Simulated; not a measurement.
# K3C4: from a guess to a relaxed structure, part 3 of 4

The task: take a trial cell of K3C4 to zero force and stress.

DFT PBE, scalar-relativistic, plane waves, PAW.

## (6) Relaxation on the finer mesh

The end of the coarse run is made exact in the group found at a tolerance of 0.06 Å and reduced to its primitive cell.

input.yaml

```yaml
crystal:
  lattice:
    - [8.2825242943, 0.0, 0.0]
    - [-4.1412621471, 7.1728764463, 0.0]
    - [0.0, 0.0, 4.5601733408]
  atoms:
    - { symbol: K, position: [0.5, 0.0, 0.0] }
    - { symbol: K, position: [0.0, 0.5, 0.0] }
    - { symbol: K, position: [0.5, 0.5, 0.0] }
    - { symbol: C, position: [0.3333333333, 0.6666666667, 0.6386670226] }
    - { symbol: C, position: [0.3333333333, 0.6666666667, 0.3613329774] }
    - { symbol: C, position: [0.6666666667, 0.3333333333, 0.3613329774] }
    - { symbol: C, position: [0.6666666667, 0.3333333333, 0.6386670226] }
basis:
  ecutwfc: 420
kpoints:
  mp_grid: { grid: [6, 6, 8] }
hamiltonian:
  xc: pbe
scf:
  occupations: { method: gaussian, width: 0.1 }
output:
  forces: true
  stress: true
  eigenvalues: true
relax:
  adjacent_minimum: "off"
  f_tol: 0.01
  max_steps: 80
  cell: { stress_tol: 0.05 }
```

Started as:

```console
$ dft run input.yaml --threads 1 --pin off --max-ram 2560MiB --backend cpu --events-out ev --progress --plain --runs-dir out
```

The log of the run:

```text
Warning: RAYON_NUM_THREADS=1 ignored (pool sized by the plan → 1); use --threads N
Engine: dft, x86_64-unknown-linux-gnu
Pseudopotentials: kind: paw
Pseudopotential: K, paw, valence charge 9, recommended cutoff 420 eV (normal), K.paw
Pseudopotential: C, paw, valence charge 4, recommended cutoff 420 eV (normal), C.paw
Functional definition: PBE
  parameter kappa = 0.804
  parameter beta = 0.06672455060314922
  exchange = pbe_x(kappa = kappa, mu = beta*pi^2/3)
  correlation = pbe_c(beta = beta)
Crystal: 7 atoms, lattice volume = 270.918 Å³
Basis set: ecut = 420 eV, 5337 PW (Γ), exchange–correlation on 120×120×64 points (8 copies of the dense FFT grid, shifted against one another)
Bands: 29, of which v1, the nominal top of the filled ones, is band 22 counted from 1 (21 counted from 0)
Symmetry: 24 space group operations
Space group: P6/mmm (ITA 191), of the structure as read, at distance tolerance 6.5e-5 Å
k-points: 35 of 288
Non-local potential: K, projectors of the file, l = 0: 3, l = 1: 2, l = 2: 2
Non-local potential: C, projectors of the file, l = 0: 2, l = 1: 2, l = 2: 1
PAW form: soft (Blöchl's): semilocal exchange-correlation on the pseudo side does not see the compensation charge
PAW one-centre angular grid: K, 110 points (default); XC on 64 Gauss nodes
PAW one-centre angular grid: C, 110 points (default); XC on 64 Gauss nodes
Initial density: superposition of atomic densities (neutral atoms: chi_scale 0, normalization atom), corrected by the library's trained network
Initial wavefunctions: pseudopotential atomic-orbital guess
Functional: x = pbe(κ = 0.804, μ = 0.2195149727645171), c = pbe(β = 0.06672455060314922)
SCF iter   1: F=—  HF=-5611.850291 eV  |F-HF|=—  |Δ(HF+E_count)|=         —  Δρ=5.69e-3  dr2=9.76e-2  ethr=1.77e-3  ⟨swp⟩=6.6  Hψ=4981  notcnv=0
preconditioner: auto → LDOS  [metal: Δε(μ)=0.025 eV  Ē_g=12.465 eV  σ=0.100 eV  W_gap=0.14  n_scr=32 (ndim 8)  ℏωp=13.7 eV  f_vac=0.413  D(μ)=5.17/eV (n_scr^D=32)  β→1.0]
SCF iter   2: F=—  HF=-5611.847938 eV  |F-HF|=—  |Δ(HF+E_count)|=   2.35e-3  Δρ=2.64e-3  dr2=1.54e-2  ethr=2.27e-4  ⟨swp⟩=2.9  Hψ=1801  notcnv=0  defer=54
SCF iter   3: F=—  HF=-5611.845649 eV  |F-HF|=—  |Δ(HF+E_count)|=   2.29e-3  Δρ=1.28e-3  dr2=1.55e-3  ethr=3.57e-5  ⟨swp⟩=2.0  Hψ=1378  notcnv=0  defer=54
SCF iter   4: F=—  HF=-5611.847545 eV  |F-HF|=—  |Δ(HF+E_count)|=   1.90e-3  Δρ=7.53e-4  dr2=5.09e-4  ethr=3.61e-6  ⟨swp⟩=2.1  Hψ=1672  notcnv=0  defer=54
SCF iter   5: F=—  HF=-5611.848488 eV  |F-HF|=—  |Δ(HF+E_count)|=   9.43e-4  Δρ=4.81e-4  dr2=1.68e-4  ethr=1.18e-6  ⟨swp⟩=2.0  Hψ=1523  notcnv=0  defer=54
SCF iter   6: F=—  HF=-5611.849226 eV  |F-HF|=—  |Δ(HF+E_count)|=   7.38e-4  Δρ=2.27e-4  dr2=4.17e-5  ethr=3.91e-7  ⟨swp⟩=2.1  Hψ=1350  notcnv=0  defer=54
SCF iter   7: F=—  HF=-5611.849519 eV  |F-HF|=—  |Δ(HF+E_count)|=   2.93e-4  Δρ=6.12e-5  dr2=4.99e-6  ethr=9.70e-8  ⟨swp⟩=2.0  Hψ=1300  notcnv=0  defer=55
SCF iter   8: F=—  HF=-5611.849522 eV  |F-HF|=—  |Δ(HF+E_count)|=   3.25e-6  Δρ=2.17e-5  dr2=2.52e-7  ethr=1.16e-8  ⟨swp⟩=2.0  Hψ=1298  notcnv=0  defer=55
SCF iter   9: F=-5611.849525 eV  HF=-5611.849525 eV  |F-HF|=2.62e-7  |Δ(HF+E_count)|=   2.32e-6  Δρ=3.64e-6  dr2=1.28e-8  ethr=2.33e-10  ⟨swp⟩=10.9  Hψ=4717  notcnv=0
SCF 1 converged in 9 iterations: F = -5611.849525 eV  dr2 = 1.28e-8
relax step   1: F+E_penalty+E_count = -5611.84952498 eV  Δ(F+E_penalty+E_count) = +0.000e0 eV  max|allowed force component| = 8.618e-2 eV/Å  Δτ_max = 0.0000 Å  P = +0.096 GPa  Ω = 270.918 Å³  (9 SCF iters, dr2 threshold 1.00e-7 eV, accepted)
Crystal: 7 atoms, lattice volume = 273.629 Å³
Basis set: ecut = 420 eV, 5343 PW (Γ), exchange–correlation on 120×120×64 points (8 copies of the dense FFT grid, shifted against one another)
Initial density: handed on by an earlier stage of this run
Initial wavefunctions: those handed on with the density
iter 1 solved again at ethr=1.81e-6 eV; its pass at ethr=3.10e-3 eV (dr2=7.79e-4 eV) is discarded
SCF iter   1: F=—  HF=-5611.849650 eV  |F-HF|=—  |Δ(HF+E_count)|=         —  Δρ=3.59e-4  dr2=6.29e-4  ethr=1.81e-6  ⟨swp⟩=2.1  Hψ=5047  notcnv=0
preconditioner: auto → LDOS  [metal: Δε(μ)=0.024 eV  Ē_g=12.444 eV  σ=0.100 eV  W_gap=0.13  n_scr=32 (ndim 8)  ℏωp=13.7 eV  f_vac=0.404  D(μ)=5.24/eV (n_scr^D=32)  β→1.0]
SCF iter   2: F=—  HF=-5611.849525 eV  |F-HF|=—  |Δ(HF+E_count)|=   1.25e-4  Δρ=1.68e-4  dr2=3.89e-5  ethr=1.46e-6  ⟨swp⟩=2.4  Hψ=1648  notcnv=0
SCF iter   3: F=—  HF=-5611.849690 eV  |F-HF|=—  |Δ(HF+E_count)|=   1.65e-4  Δρ=7.49e-5  dr2=1.35e-5  ethr=9.05e-8  ⟨swp⟩=2.0  Hψ=1772  notcnv=0
SCF iter   4: F=—  HF=-5611.849686 eV  |F-HF|=—  |Δ(HF+E_count)|=   4.11e-6  Δρ=4.75e-5  dr2=2.74e-6  ethr=3.13e-8  ⟨swp⟩=2.1  Hψ=1676  notcnv=0
SCF iter   5: F=—  HF=-5611.849687 eV  |F-HF|=—  |Δ(HF+E_count)|=   5.94e-7  Δρ=3.27e-5  dr2=7.96e-7  ethr=6.37e-9  ⟨swp⟩=3.0  Hψ=1675  notcnv=0
SCF iter   6: F=-5611.849690 eV  HF=-5611.849688 eV  |F-HF|=1.59e-6  |Δ(HF+E_count)|=   1.51e-6  Δρ=1.94e-5  dr2=3.12e-7  ethr=1.08e-9  ⟨swp⟩=6.4  Hψ=4035  notcnv=0
SCF 2 converged in 6 iterations: F = -5611.849690 eV  dr2 = 3.12e-7
relax step   2: F+E_penalty+E_count = -5611.84968969 eV  Δ(F+E_penalty+E_count) = -1.647e-4 eV  max|allowed force component| = 2.041e-3 eV/Å  Δτ_max = 0.0037 Å  P = +0.003 GPa  Ω = 273.629 Å³  energy of the carried Pulay correction = -1.233e-3 eV  (6 SCF iters, dr2 threshold 4.64e-7 eV, accepted)
Initial wavefunctions: pseudopotential atomic-orbital guess (no wavefunctions were taken with the density)
iter 1 solved again at ethr=2.64e-8 eV; its pass at ethr=3.10e-3 eV (dr2=1.14e-5 eV) is discarded
SCF iter   1: F=—  HF=-5611.851101 eV  |F-HF|=—  |Δ(HF+E_count)|=         —  Δρ=3.20e-5  dr2=4.96e-7  ethr=2.64e-8  ⟨swp⟩=4.5  Hψ=8260  notcnv=0
preconditioner: auto → LDOS  [metal: Δε(μ)=0.024 eV  Ē_g=12.451 eV  σ=0.100 eV  W_gap=0.13  n_scr=32 (ndim 8)  ℏωp=13.7 eV  f_vac=0.402  D(μ)=5.24/eV (n_scr^D=32)  β→1.0]
SCF iter   2: F=—  HF=-5611.850983 eV  |F-HF|=—  |Δ(HF+E_count)|=   1.18e-4  Δρ=1.58e-5  dr2=2.18e-7  ethr=1.15e-9  ⟨swp⟩=2.0  Hψ=1357  notcnv=0
SCF iter   3: F=—  HF=-5611.850984 eV  |F-HF|=—  |Δ(HF+E_count)|=   5.96e-7  Δρ=1.23e-5  dr2=1.12e-7  ethr=5.08e-10  ⟨swp⟩=1.9  Hψ=1102  notcnv=0
SCF iter   4: F=—  HF=-5611.850984 eV  |F-HF|=—  |Δ(HF+E_count)|=   6.45e-7  Δρ=4.58e-6  dr2=2.58e-8  ethr=2.61e-10  ⟨swp⟩=2.4  Hψ=1432  notcnv=0
SCF iter   5: F=—  HF=-5611.850985 eV  |F-HF|=—  |Δ(HF+E_count)|=   1.19e-7  Δρ=7.49e-7  dr2=1.37e-9  ethr=6.01e-11  ⟨swp⟩=2.3  Hψ=1721  notcnv=0
SCF iter   6: F=—  HF=-5611.850985 eV  |F-HF|=—  |Δ(HF+E_count)|=  1.06e-10  Δρ=2.80e-7  dr2=1.43e-10  ethr=3.20e-12  ⟨swp⟩=2.1  Hψ=1654  notcnv=0
SCF iter   7: F=-5611.850985 eV  HF=-5611.850985 eV  |F-HF|=5.46e-12  |Δ(HF+E_count)|=  1.42e-10  Δρ=6.68e-8  dr2=1.15e-11  ethr=1.00e-12  ⟨swp⟩=4.5  Hψ=3120  notcnv=0
SCF 3 converged in 7 iterations: F = -5611.850985 eV  dr2 = 1.15e-11
relax step   3: F+E_penalty+E_count = -5611.85098452 eV  Δ(F+E_penalty+E_count) = -1.295e-3 eV  max|allowed force component| = 2.860e-4 eV/Å  Δτ_max = 0.0000 Å  P = +0.010 GPa  Ω = 273.629 Å³  stress off target by 1.54e-2 GPa  SCF on the basis re-selected at this cell (its energy is not comparable with the rows above)  (7 SCF iters)
basis re-selected at this cell: Δ(F+E_penalty+E_count) = -1.295e-3 eV, ΔP = +0.006 GPa vs the last step (what re-selecting the basis moved, of the pressure what is left beyond the Pulay correction that the steps carried, after the strain that the cell walked since its last selection, with what the two solves' SCF thresholds leave and, on support functions, any second-order correction that the steps lacked; it is no measure of the basis error at this ecutwfc). This SCF's stress stands 1.54e-2 GPa from its target on what of the cell is left free (relax.cell.stress_tol is 5.00e-2 GPa) and its largest allowed force component is 2.86e-4 eV/Å (relax.f_tol is 1.00e-2 eV/Å): within both
SCF converged after 7 iterations
Free energy (F): -5611.850985 eV
Harris-Foulkes:  -5611.850985 eV  (|F-HF|=5.46e-12)
Internal energy: -5611.824762 eV  (E = F + TS)
E sigma→0 (E₀):  -5611.837873 eV
Entropy (-TS):   -0.026222 eV (-3.746 meV/atom)
Fermi energy:    -0.071800 eV
--- Per-component energies (eV) ---
  E_band       = -480.003630
  E_kinetic    = 1099.551106
  E_local      = -3719.643597  (includes V_loc(G=0)·N_el)
  E_nonlocal   = 151.260793
  E_hartree    = 1411.504811
  E_xc         = -591.850074
  E_vxc        = -724.304724  (∫ρ·V_xc dr)
  E_paw        = -2739.861997  (= ΣΔE_a)
  E_vpaw       = -109.876880  (= ΣTr[D̂ρ^β])
  E_aug_tail   = 0.000013  (compensation charges beyond the density's cutoff)
  E_ewald      = -1222.785818
  E_smearing   = -0.026222  (= −TS)
  E_closure    = -0.000000  (closes the sum)
  Σ components = -5611.850985   (vs F -5611.850985, Δ=0.00e0)
--- Forces (eV/Å), atoms counted from 1 ---
  atom   1  K     -0.00000000    -0.00000000     0.00000000
  atom   2  K      0.00000000     0.00000000     0.00000000
  atom   3  K      0.00000000     0.00000000     0.00000000
  atom   4  C     -0.00000000    -0.00000000     0.00028604
  atom   5  C     -0.00000000    -0.00000000    -0.00028604
  atom   6  C      0.00000000    -0.00000000    -0.00028604
  atom   7  C      0.00000000     0.00000000     0.00028604
  max |Σ_I F_I| component: 1.16e-18 eV/Å
--- Stress (GPa, compression-positive) ---
        0.015428      -0.000000       0.000000
        0.000000       0.015428       0.000000
        0.000000       0.000000      -0.002057
  P = ⅓ Tr σ = 0.0096 GPa (0.096 kbar)
--- Band table (eV; the first three rows and the last of 35) ---
  k-point 0: bands = ["-29.3533", "-29.3420", "-29.3420", "-13.0922", "-13.0300", "-13.0300", "-12.9647", "-12.8311", "-12.7953", "-12.7953", "-12.6963", "-12.6963", "-12.0116", "-11.7157", "-2.8037", "-2.5444", "-1.6466", "-1.4835", "-1.4835", "-1.0455", "-1.0455", "-0.9261", "2.3889", "4.6419", "4.6419", "5.0292", "5.0292", "5.4403", "5.4403"]
  k-point 1: bands = ["-29.3530", "-29.3417", "-29.3417", "-13.0678", "-13.0292", "-13.0292", "-12.9642", "-12.8682", "-12.8026", "-12.8026", "-12.6950", "-12.6950", "-11.9674", "-11.7465", "-2.9239", "-2.9035", "-1.4301", "-1.4301", "-1.2024", "-1.0608", "-1.0608", "-0.7700", "2.5000", "4.6289", "4.6289", "5.0872", "5.0872", "5.1251", "5.1251"]
  k-point 2: bands = ["-29.3523", "-29.3411", "-29.3411", "-13.0271", "-13.0271", "-13.0038", "-12.9630", "-12.9459", "-12.8202", "-12.8202", "-12.6920", "-12.6920", "-11.8719", "-11.8257", "-3.4304", "-3.0988", "-1.2947", "-1.2947", "-1.0978", "-1.0978", "-0.5280", "-0.4352", "2.8201", "4.4871", "4.4871", "4.6513", "4.6513", "5.3049", "5.3049"]
  k-point 34: bands = ["-29.3457", "-29.3457", "-29.3402", "-13.0194", "-12.9924", "-12.9924", "-12.9503", "-12.9503", "-12.8449", "-12.7940", "-12.7940", "-12.6931", "-11.8458", "-11.8458", "-3.6097", "-3.6097", "-1.1531", "-1.1207", "-1.1207", "-1.0859", "0.1026", "0.1026", "3.5349", "4.0741", "4.0741", "4.5745", "4.7094", "5.4352", "5.6800"]
--- Relaxed structure (2 steps of the walk, 2 accepted, 1 SCFs on fresh bases) ---
  F+E_penalty+E_count = -5611.85098452 eV   max|allowed force component| = 2.860e-4 eV/Å   (the final SCF, on the basis selected at the relaxed cell)
  cell:  # Å, volume = 273.6293 Å³
    - [8.30235360818188, -2.8936585342996595e-11, 0.0]
    - [-4.15117680406588, 7.190049135901371, 0.0]
    - [0.0, 0.0, 4.5838400164914095]
  atoms:
    - { symbol: K, position: [0.5000000000000001, 0.0, 0.0] }
    - { symbol: K, position: [2.7755575615628914e-17, 0.5000000000000001, 0.0] }
    - { symbol: K, position: [0.5, 0.5, 0.0] }
    - { symbol: C, position: [0.33333333333333337, 0.6666666666666667, 0.6378579786946035] }
    - { symbol: C, position: [0.33333333333333337, 0.6666666666666667, 0.36214202130539647] }
    - { symbol: C, position: [0.6666666666666665, 0.33333333333333337, 0.36214202130539647] }
    - { symbol: C, position: [0.6666666666666665, 0.33333333333333337, 0.6378579786946035] }
```

It took 33 s on 1 thread of Intel Xeon Platinum 8488C (Sapphire Rapids), shared host; peak memory 0.63 GiB.

Step by step:

```
step  E - E(step 1) (eV/cell)  largest force component (eV/Å)  pressure (GPa)  volume (Å³)
   1                   0.0000                          0.0862            0.10       270.92
   2                  -0.0002                          0.0020            0.00       273.63
   3                  -0.0015                          0.0003            0.01       273.63
```

Step 1 is the start. Step 3 repeats the geometry before it on a plane-wave basis chosen anew for that cell, so its energy need not be comparable with the rows above.

|  | before | after | change |
| --- | --- | --- | --- |
| a (Å) | 8.283 | 8.302 | +0.2 % |
| b (Å) | 8.283 | 8.302 | +0.2 % |
| c (Å) | 4.560 | 4.584 | +0.5 % |
| volume (Å³/atom) | 38.70 | 39.09 | +1.0 % |
| shortest distance (Å) | 1.265 | 1.264 | -0.1 % |
| space group (0.01 Å) | P6/mmm | P6/mmm | same |

Forces and stress were held to the start's 24 operations: a distortion of lower symmetry was not tested.

(Part 3 of 4 ends here.)
